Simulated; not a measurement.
**Mg3SeO: from a guess to a relaxed structure**

The task: take a trial cell of Mg3SeO to zero force and stress.

Computed with an electronic-structure code (DFT PBE, scalar-relativistic, plane waves, PAW, unless a step's input says otherwise).

**1. The structure to begin with**

It takes space group P-62m (No. 189, hexagonal). Conventional cell: a = 4.513 Å, b = 4.513 Å, c = 5.061 Å, α = 90.00°, β = 90.00°, γ = 120.00°. Mg (site symmetry m2m) is surrounded by 1 O at 1.62 Å. Se (site symmetry -62m) is surrounded by 2 O at 2.53 Å. O (site symmetry -62m) has 3 Mg at 1.62 Å in its first shell of neighbours.

Structure file:

```cif
data_structure
_symmetry_space_group_name_H-M 'P 1'
_symmetry_Int_Tables_number 1
_cell_length_a 4.5132
_cell_length_b 4.5132
_cell_length_c 5.0608
_cell_angle_alpha 90.000
_cell_angle_beta 90.000
_cell_angle_gamma 120.000
_cell_volume 89.27
loop_
_atom_site_label
_atom_site_type_symbol
_atom_site_fract_x
_atom_site_fract_y
_atom_site_fract_z
_atom_site_occupancy
Mg1 Mg 0.64001 0.00000 0.50000 1
Mg2 Mg 0.00000 0.64001 0.50000 1
Mg3 Mg 0.35999 0.35999 0.50000 1
Se1 Se 0.00000 0.00000 0.00000 1
O1 O 0.00000 0.00000 0.50000 1
```

Recipe of the guess: random cell by space group and Wyckoff sites (P-62m, No. 189). Lengths come from tabulated atomic sizes and are only a guess.

**2. Probe: one point on a coarse mesh**

Contents of input.yaml:

```yaml
crystal:
  lattice:
    - [4.51321581, 0.0, 0.0]
    - [-2.2566079, 3.90855954, 0.0]
    - [0.0, 0.0, 5.06075835]
  atoms:
    - { symbol: Mg, position: [0.64001293, 0.0, 0.5] }
    - { symbol: Mg, position: [0.0, 0.64001293, 0.5] }
    - { symbol: Mg, position: [0.35998707, 0.35998707, 0.5] }
    - { symbol: Se, position: [0.0, 0.0, 0.0] }
    - { symbol: O, position: [0.0, 0.0, 0.5] }
basis:
  ecutwfc: 420
kpoints:
  mp_grid: { grid: [6, 6, 4] }
hamiltonian:
  xc: pbe
scf:
  occupations: { method: gaussian, width: 0.1 }
  lower_state_search: "off"
output:
  forces: true
  stress: true
  eigenvalues: true
```

Started as:

```console
> dft run input.yaml --threads 1 --pin off --max-ram 2560MiB --backend cpu --events-out ev --progress --plain --runs-dir out
```

Log (excerpt; [...] marks lines left out):

```text
[...]
SCF converged after 10 iterations
Free energy (F): -11802.634999 eV
[...]
E sigma→0 (E₀):  -11802.619514 eV
Entropy (-TS):   -0.030970 eV (-6.194 meV/atom)
Fermi energy:    6.850160 eV
[...]
--- Forces (eV/Å), atoms counted from 1 ---
  atom   1  Mg    -4.84687279     0.00000000     0.00000000
  atom   2  Mg     2.42343639    -4.19751497     0.00000000
  atom   3  Mg     2.42343640     4.19751496     0.00000000
  atom   4  Se     0.00000000     0.00000000     0.00000000
  atom   5  O      0.00000000     0.00000000     0.00000000
[...]
--- Stress (GPa, compression-positive) ---
       58.336809      -0.000000       0.000000
        0.000000      58.336809       0.000000
        0.000000       0.000000       1.687163
  P = ⅓ Tr σ = 39.4536 GPa (394.536 kbar)
--- Band table (eV; the first three rows and the last of 21) ---
[...]
```

Run time: 12 s. Hardware: 1 thread of Intel Xeon at 2.50GHz (Skylake/Cascade Lake), shared host; peak memory 0.36 GiB.

From the probe: pressure 39.5 GPa, largest force 4.85 eV/Å, gap on this mesh none (metal). A cheap, loose relaxation comes first.

**3. Spin check on a coarse mesh**

input.yaml: that of step 2 with these lines changed.

```diff
@@ -10,3 +10,3 @@
     - { symbol: Se, position: [0.0, 0.0, 0.0] }
-    - { symbol: O, position: [0.0, 0.0, 0.5] }
+    - { symbol: O, position: [0.0, 0.0, 0.5], spin: 1.0 }
 basis:
@@ -24 +24,4 @@
   eigenvalues: true
+  populations: true
+magnetization:
+  spin_polarized: true
```

Started as:

```console
> dft run input.yaml --threads 1 --pin off --max-ram 2560MiB --backend cpu --events-out ev --progress --plain --runs-dir out
```

Log (excerpt; [...] marks lines left out):

```text
[...]
SCF converged after 18 iterations
Magnetization: 0.5013 μB (26.2507 up, 25.7493 down)
Absolute magnetization: 0.5039 μB (∫|ρ↑−ρ↓|, with the PAW one-centre terms)
Spin contamination: 0.0011 ħ² per cell (⟨S²⟩ above its minimum at these occupations)
[...]
        0.000000      58.180782       0.000000
        0.000000       0.000000       2.020014
  P = ⅓ Tr σ = 39.4605 GPa (394.605 kbar)
--- Band table (eV; the first three rows and the last of 42) ---
[...]
--- Löwdin populations: 5 sites ---
  site symbol       q [e]    m [muB]
     0     Mg      9.0393     0.0338
     1     Mg      9.0393     0.0338
     2     Mg      9.0393     0.0338
     3     Se     16.8154     0.2773
     4      O      7.4138     0.0735
  spilling = 0.012556 (of n_electrons = 52.000000)
```

Wall time 41 s (1 thread of Intel Xeon at 2.50GHz (Skylake/Cascade Lake), shared host); peak memory 0.4 GiB.

Site by site:

```csv
atom,moment in the atom's sphere (μB),Löwdin electrons
Mg1,0.00,9.04
Mg2,0.00,9.04
Mg3,0.00,9.04
Se4,0.16,16.82
O5,0.07,7.41
```

The Löwdin counts miss 0.65 of the 52 electrons, which the atomic orbitals do not span, so they are no charges.

The same cell is solved with trial moments on O. The largest site moment that stays is 0.16 μB and the cell's total 0.50 μB. The workflow keeps spin only above 0.25 μB on a site, so the next run goes without spin, although a moment survived, so a magnetic state may lie a little lower.

[end of part 1 of 3]
